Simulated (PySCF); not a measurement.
# Br2FH: the cost of one run

Method: levels as typed in each script, gas phase, geometry from GFN2-xTB; program: PySCF 2.14.0.

## 1. Where the work starts

SMILES `F.BrBr`, 4 atoms, charge 0, spin multiplicity 1.

Bond lengths: F1–H2 0.932 Å, Br3–Br4 2.272 Å.

Geometry (Å):

```xyz
4
charge 0, multiplicity 1
F    -2.5612   -1.2034    0.0037
H    -3.4740   -1.3906   -0.0264
Br    0.9074   -0.8310   -0.0002
Br   -0.1496    1.1802    0.0000
```

## 2. Binding of the two fragments (B3LYP/def2-tzvp)

Contents of input.py:

```python
import numpy as np
from pyscf import gto, scf, dft
from pyscf.scf import atom_ks, atom_hf
from scipy.linalg import block_diag
from pyscf.dispersion import dftd3

def solve(mol, dm0=None, hcore=None):
    mf = (dft.UKS if mol.spin else dft.RKS)(mol, xc='b3lyp')
    mf.grids.level = 3
    mf = mf.density_fit(auxbasis='def2-universal-jkfit')
    mf.conv_tol, mf.max_cycle = 1e-8, 80
    if hcore is not None:
        mf.get_hcore = lambda *args: hcore
    mf.kernel(dm0)
    if not mf.converged:
        mf = mf.newton().run(mf.mo_coeff, mf.mo_occ, max_cycle=30)
    assert mf.converged, 'SCF not converged'
    return mf

mol = gto.M(atom='''
F     -2.56120    -1.20340     0.00374
H     -3.47401    -1.39064    -0.02640
Br     0.90743    -0.83098    -0.00018
Br    -0.14958     1.18016    -0.00003
''', basis='def2-tzvp', charge=0, spin=0, verbose=4)
mol_a = gto.M(atom='''
F     -2.56120    -1.20340     0.00374
H     -3.47401    -1.39064    -0.02640
ghost-Br     0.90743    -0.83098    -0.00018
ghost-Br    -0.14958     1.18016    -0.00003
''', basis='def2-tzvp', charge=0, spin=0, verbose=4)
mol_b = gto.M(atom='''
ghost-F     -2.56120    -1.20340     0.00374
ghost-H     -3.47401    -1.39064    -0.02640
Br     0.90743    -0.83098    -0.00018
Br    -0.14958     1.18016    -0.00003
''', basis='def2-tzvp', charge=0, spin=0, verbose=4)
ab, a, b = solve(mol), solve(mol_a), solve(mol_b)
e_int = ab.e_tot - a.e_tot - b.e_tot
print('counterpoise-corrected interaction energy / kcal/mol', e_int * 627.5095)
def disp(atoms, charge):
    m = gto.M(atom=atoms, charge=charge, basis='sto-3g', spin=None, unit='Bohr', verbose=0)
    return dftd3.DFTD3Dispersion(m, xc='b3lyp', version='d3bj').get_dispersion()['energy']
e_disp = disp(mol._atom, mol.charge) - disp(mol._atom[:2], mol_a.charge) - disp(mol._atom[2:], mol_b.charge)
print('D3(BJ) part / kcal/mol', e_disp * 627.5095)
# spherically averaged free atoms, for the promolecule
atm = atom_ks.get_atm_nrks(mol, xc='b3lyp')
pro = block_diag(*[(atm[a[0]][2] * atm[a[0]][3]) @ atm[a[0]][2].T for a in mol._atom])
np.savez('result.npz', e_int=e_int, e_disp=e_disp, dm_a=a.make_rdm1(), dm_b=b.make_rdm1(), c=ab.mo_coeff, occ=ab.mo_occ, eps=ab.mo_energy, pro=pro, d=[f.dip_moment(verbose=0) for f in (ab, a, b)])
```

Started as:

```
> OMP_NUM_THREADS=1 python input.py
```

**Question.** How long does this run take on 1 thread of Arm Neoverse V2, shared host, and how much memory does it need?

About 24 s, with a peak of 0.57 GiB.
